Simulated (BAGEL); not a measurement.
# A workflow on CH5FOSi (SMILES C[SiH](O)F)

Wanted: the energy (HF/cc-pVDZ), then the energy (NEVPT2(2,2)/cc-pVDZ) of CH5FOSi. 

Program for the calculation: BAGEL 1.2.2.

1 further run of the same task is left out (set aside as unsound or not needed).

## (1) The system as given

CH5FOSi: 9 atoms, total charge 0, spin state singlet. SMILES: `C[SiH](O)F`. One bond was lengthened or shortened from a relaxed shape.

Bond lengths: C1–Si2 2.128 Å, Si2–O3 1.634 Å, Si2–F4 1.601 Å, C1–H5 1.093 Å, C1–H6 1.093 Å, C1–H7 1.093 Å, Si2–H8 1.477 Å, O3–H9 0.958 Å. Some angles: C1–Si2–O3 113.2°, C1–Si2–F4 107.2°, O3–Si2–F4 109.7°, C1–Si2–H8 113.7°, O3–Si2–H8 105.4°, F4–Si2–H8 107.6°, Si2–C1–H5 110.5°, Si2–C1–H6 110.6°, Si2–C1–H7 111.4°, Si2–O3–H9 119.0°.

## (2) The energy at HF/cc-pVDZ (density fitting with svp-jkfit) (run 1)

hf.json

```json
{ "bagel": [

{
  "title": "molecule",
  "basis": "cc-pvdz.json",
  "df_basis": "svp-jkfit",
  "angstrom": false,
  "geometry": [
    { "atom": "C", "xyz": [ -2.47151989,  0.84850971,  0.57856800 ] },
    { "atom": "Si", "xyz": [  1.13137903, -0.11224973, -0.92917834 ] },
    { "atom": "O", "xyz": [  3.21215647, -0.80502333,  1.24495157 ] },
    { "atom": "F", "xyz": [  0.72962326, -2.49292670, -2.75370891 ] },
    { "atom": "H", "xyz": [ -3.79451715,  1.30487857, -0.94001591 ] },
    { "atom": "H", "xyz": [ -2.32582200,  2.49068171,  1.82200779 ] },
    { "atom": "H", "xyz": [ -3.27427554, -0.71561661,  1.66440463 ] },
    { "atom": "H", "xyz": [  2.29412752,  1.92374119, -2.44265999 ] },
    { "atom": "H", "xyz": [  2.78659014, -2.02786510,  2.50993424 ] }
  ]
},
{
  "title": "hf"
},
{
  "title": "print",
  "file": "orbitals.molden",
  "orbitals": true
}

]}
```

The basis set cc-pVDZ is read from a file made from the Basis Set Exchange's data (not shown).

Started as:

```
$ BAGEL_NUM_THREADS=1 BAGEL hf.json > hf.out
```

The program printed:

```text
* using 1 threads per process

  ===============================================================
  ===============================================================

  *** Geometry ***

  { "atom" : "C", "xyz" : [     -2.471520,      0.848510,      0.578568 ] },
  { "atom" : "Si", "xyz" : [      1.131379,     -0.112250,     -0.929178 ] },
  { "atom" : "O", "xyz" : [      3.212156,     -0.805023,      1.244952 ] },
  { "atom" : "F", "xyz" : [      0.729623,     -2.492927,     -2.753709 ] },
  { "atom" : "H", "xyz" : [     -3.794517,      1.304879,     -0.940016 ] },
  { "atom" : "H", "xyz" : [     -2.325822,      2.490682,      1.822008 ] },
  { "atom" : "H", "xyz" : [     -3.274276,     -0.715617,      1.664405 ] },
  { "atom" : "H", "xyz" : [      2.294128,      1.923741,     -2.442660 ] },
  { "atom" : "H", "xyz" : [      2.786590,     -2.027865,      2.509934 ] },

  Number of auxiliary basis functions:      447

  Since a DF basis is specified, we compute 2- and 3-index integrals:
    o Being stored without compression. Storage requirement is 0.026 GB

  Number of basis functions:       85
  Number of electrons      :       42

    * METHOD: MOLECULE                             0.18

  *** RHF ***

  === Nuclear Repulsion ===
   177.1032940799

      * DIIS with orbital gradients will be used.

  === RHF iteration (cc-pvdz.json) ===
      0       -503.82754079          0.01809626           0.05
      1       -504.02581628          0.01106196           0.05
      2       -504.11596565          0.00148339           0.05
      3       -504.11762909          0.00049627           0.05
      4       -504.11780213          0.00010101           0.05
      5       -504.11780916          0.00002366           0.05
      6       -504.11780970          0.00001144           0.05
      7       -504.11780981          0.00000315           0.05
      8       -504.11780982          0.00000089           0.05
      9       -504.11780982          0.00000019           0.05
     10       -504.11780982          0.00000010           0.05
     11       -504.11780982          0.00000002           0.05
     12       -504.11780982          0.00000000           0.05
    * SCF iteration converged.

    * Permanent dipole moment:
           (    0.377170,    -0.126488,    -0.659572) a.u.

    * METHOD: HF                                   0.77

    * METHOD: PRINT                                0.01

  ===============================================================
```

Wall time 1.1 s (1 thread of Arm Neoverse V2, shared host); peak memory 0.15 GiB.

## (3) A single-point energy at NEVPT2(2,2)/cc-pVDZ (density fitting with svp-jkfit) (run 2)

calc.json

```json
{ "bagel" : [

{
  "title" : "molecule",
  "basis" : "cc-pvdz.json",
  "df_basis" : "svp-jkfit",
  "geometry" : [
    { "atom" : "C", "xyz" : [ -2.47151989,  0.84850971,  0.57856800 ] },
    { "atom" : "Si", "xyz" : [  1.13137903, -0.11224973, -0.92917834 ] },
    { "atom" : "O", "xyz" : [  3.21215647, -0.80502333,  1.24495157 ] },
    { "atom" : "F", "xyz" : [  0.72962326, -2.49292670, -2.75370891 ] },
    { "atom" : "H", "xyz" : [ -3.79451715,  1.30487857, -0.94001591 ] },
    { "atom" : "H", "xyz" : [ -2.32582200,  2.49068171,  1.82200779 ] },
    { "atom" : "H", "xyz" : [ -3.27427554, -0.71561661,  1.66440463 ] },
    { "atom" : "H", "xyz" : [  2.29412752,  1.92374119, -2.44265999 ] },
    { "atom" : "H", "xyz" : [  2.78659014, -2.02786510,  2.50993424 ] }
  ]
},
{
  "title" : "hf"
},
{
  "title" : "nevpt2",
  "nstate" : 1,
  "nact" : 2,
  "nclosed" : 20,
  "nspin" : 0,
  "active" : [21, 23],
  "maxiter" : 200,
  "natocc" : true,
  "ncore" : 8
},
{
  "title" : "print",
  "file" : "orbitals.molden",
  "orbitals" : true
}

]}
```

The basis set cc-pVDZ is read from a file made from the Basis Set Exchange's data (not shown).

Started as:

```
$ BAGEL_NUM_THREADS=1 BAGEL calc.json > calc.out
```

The program printed:

```text
* using 1 threads per process

  ===============================================================
  ===============================================================

  *** Geometry ***

  { "atom" : "C", "xyz" : [     -2.471520,      0.848510,      0.578568 ] },
  { "atom" : "Si", "xyz" : [      1.131379,     -0.112250,     -0.929178 ] },
  { "atom" : "O", "xyz" : [      3.212156,     -0.805023,      1.244952 ] },
  { "atom" : "F", "xyz" : [      0.729623,     -2.492927,     -2.753709 ] },
  { "atom" : "H", "xyz" : [     -3.794517,      1.304879,     -0.940016 ] },
  { "atom" : "H", "xyz" : [     -2.325822,      2.490682,      1.822008 ] },
  { "atom" : "H", "xyz" : [     -3.274276,     -0.715617,      1.664405 ] },
  { "atom" : "H", "xyz" : [      2.294128,      1.923741,     -2.442660 ] },
  { "atom" : "H", "xyz" : [      2.786590,     -2.027865,      2.509934 ] },

  Number of auxiliary basis functions:      447

  Since a DF basis is specified, we compute 2- and 3-index integrals:
    o Being stored without compression. Storage requirement is 0.026 GB

  Number of basis functions:       85
  Number of electrons      :       42

    * METHOD: MOLECULE                             0.17

  *** RHF ***

  === Nuclear Repulsion ===
   177.1032940799

      * DIIS with orbital gradients will be used.

  === RHF iteration (cc-pvdz.json) ===
      0       -503.82754079          0.01809626           0.05
      1       -504.02581628          0.01106196           0.05
      2       -504.11596565          0.00148339           0.05
      3       -504.11762909          0.00049627           0.05
      4       -504.11780213          0.00010101           0.05
      5       -504.11780916          0.00002366           0.05
      6       -504.11780970          0.00001144           0.05
      7       -504.11780981          0.00000315           0.05
      8       -504.11780982          0.00000089           0.05
      9       -504.11780982          0.00000019           0.05
     10       -504.11780982          0.00000010           0.05
     11       -504.11780982          0.00000002           0.05
     12       -504.11780982          0.00000000           0.05
    * SCF iteration converged.

    * Permanent dipole moment:
           (    0.377170,    -0.126488,    -0.659572) a.u.

    * METHOD: HF                                   0.78

    * freezing 8 orbitals
  ---------------------------
      CASSCF calculation
  ---------------------------

    ==== Active orbitals : =====
         Orbital 21
         Orbital 23
    ============================

    * nstate   :      1
    * nclosed  :     20
    * nact     :      2
    * nvirt    :     63
  === CASSCF iteration (cc-pvdz.json) ===

    * Using the second-order algorithm

      0  0      -504.11802216     6.46e-05      0.02

      1  0      -504.12120953     5.43e-04      0.28

      2  0      -504.13262362     7.93e-04      0.26

      3  0      -504.13462739     1.78e-04      0.29

      4  0      -504.13471456     6.39e-05      0.28

      5  0      -504.13471736     2.16e-05      0.29

      6  0      -504.13471750     6.78e-06      0.28

      7  0      -504.13471751     2.04e-06      0.31

      8  0      -504.13471751     6.03e-07      0.31

      9  0      -504.13471751     1.77e-07      0.28

     10  0      -504.13471751     5.18e-08      0.25

     11  0      -504.13471751     1.51e-08      0.24

     12  0      -504.13471751     4.42e-09      0.23

    * Second-order optimization converged. *

     guess   0:   closed 1.                   open ..

  === FCI iteration ===

      0  0      -504.11753440     6.99e-02      0.00
      1  0      -504.13471300     8.86e-04      0.00
      2  0 *    -504.13471751     8.01e-16      0.00

     * ci vector, state   0, <S^2> = 0.0000
       2.     0.9925208901
       .2    -0.1220749065

  === DF-NEVPT2 calculation ===

    * 3-index integral transformation done
    * assembly done

      NEVPT2 correlation energy:   -0.5986377749      0.17

          (+0)     -0.5239371066
          (+0)'    -0.0208087890
          (+1)     -0.0137846449
          (+1)'    -0.0000000000
          (+2)     -0.0003752166
          (-1)     -0.0335208082
          (-1)'     0.0000000000
          (-2)     -0.0062112096

      NEVPT2 total energy:       -504.7333552814

    * METHOD: NEVPT2                               3.72

    * METHOD: PRINT                                0.01

  ===============================================================
```

Run time: 4.8 s. Hardware: 1 thread of Arm Neoverse V2, shared host; peak memory 0.15 GiB.

## (4) What came out

```
                                quantity          value
         run 1, HF/cc-pVDZ: total energy  -504.11781 Eh
        run 1, HF/cc-pVDZ: dipole moment         1.96 D
          run 1, HF/cc-pVDZ: HOMO energy      -11.51 eV
          run 1, HF/cc-pVDZ: LUMO energy        4.44 eV
        run 1, HF/cc-pVDZ: HOMO–LUMO gap       15.94 eV
run 2, NEVPT2(2,2)/cc-pVDZ: total energy  -504.73336 Eh
```
